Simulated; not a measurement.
# C₂H₆O₂Si: geometry optimisation

Program: an electronic-structure code. Level of theory: RKS PBE0-D4/def2-SVP. These are calculated values, not measurements.

## Step 1: The starting structure

SMILES `OC1CO[SiH2]1`, 11 atoms, charge 0, spin multiplicity 1.

Atoms are counted from 1 here; the program's logs count them from 0.

Bond lengths: O1–C2 1.417 Å, O1–H6 0.974 Å, C2–C3 1.555 Å, C2–Si5 1.932 Å, C2–H7 1.116 Å, C3–O4 1.452 Å, C3–H8 1.112 Å, C3–H9 1.113 Å, O4–Si5 1.711 Å, Si5–H10 1.508 Å, Si5–H11 1.506 Å. Angles: C2–O1–H6 107.6°, O1–C2–C3 110.6°, O1–C2–Si5 119.2°, O1–C2–H7 112.5°, C3–C2–Si5 82.4°, C3–C2–H7 111.9°, Si5–C2–H7 116.2°, C2–C3–O4 103.4°, C2–C3–H8 113.9°, C2–C3–H9 109.3°, O4–C3–H8 110.0°, O4–C3–H9 111.3°, H8–C3–H9 108.8°, C3–O4–Si5 93.7°, C2–Si5–O4 80.5°, C2–Si5–H10 120.8°, C2–Si5–H11 116.0°, O4–Si5–H10 113.2° and more.

As a file:

```xyz
11
charge 0, multiplicity 1
O    -1.5511    0.9607    0.1322
C    -0.1816    0.6339    0.2952
C    -0.0275   -0.7403    1.0053
O     0.7123   -1.5347    0.0416
Si    0.7446   -0.2866   -1.1281
H    -1.5987    1.7723   -0.4044
H     0.3903    1.4382    0.8172
H     0.5302   -0.6919    1.9661
H    -1.0355   -1.1710    1.1961
H     2.1415    0.1160   -1.5270
H    -0.0593   -0.5536   -2.3737
```

## Step 2: Relaxation

The input, input.yaml:

```yaml
crystal:
  periodic: [false, false, false]
  atoms:
    - { symbol: O, position_ang: [-1.551063, 0.960696, 0.132228] }
    - { symbol: C, position_ang: [-0.181586, 0.63393, 0.295184] }
    - { symbol: C, position_ang: [-0.027452, -0.740306, 1.005259] }
    - { symbol: O, position_ang: [0.712252, -1.534723, 0.041556] }
    - { symbol: Si, position_ang: [0.744586, -0.286609, -1.128148] }
    - { symbol: H, position_ang: [-1.598738, 1.772318, -0.404365] }
    - { symbol: H, position_ang: [0.390291, 1.438193, 0.81718] }
    - { symbol: H, position_ang: [0.530214, -0.691862, 1.966143] }
    - { symbol: H, position_ang: [-1.035507, -1.171034, 1.196115] }
    - { symbol: H, position_ang: [2.141513, 0.116039, -1.526962] }
    - { symbol: H, position_ang: [-0.059309, -0.553642, -2.37369] }
basis:
  gaussian: { orbitals: def2-SVP }
hamiltonian:
  xc: pbe0
  dispersion: d4
output:
  forces: true
relax:
  f_tol: 0.003
  max_steps: 120
```

The run is started by

```
> dft run input.yaml --threads 1 --pin off --max-ram 2560MiB --backend cpu --events-out ev --progress --plain --runs-dir out
```

Q: Estimate wall time and peak memory on 1 thread of Arm Neoverse V1, shared host.

About 46 s, with a peak of 0.22 GiB.
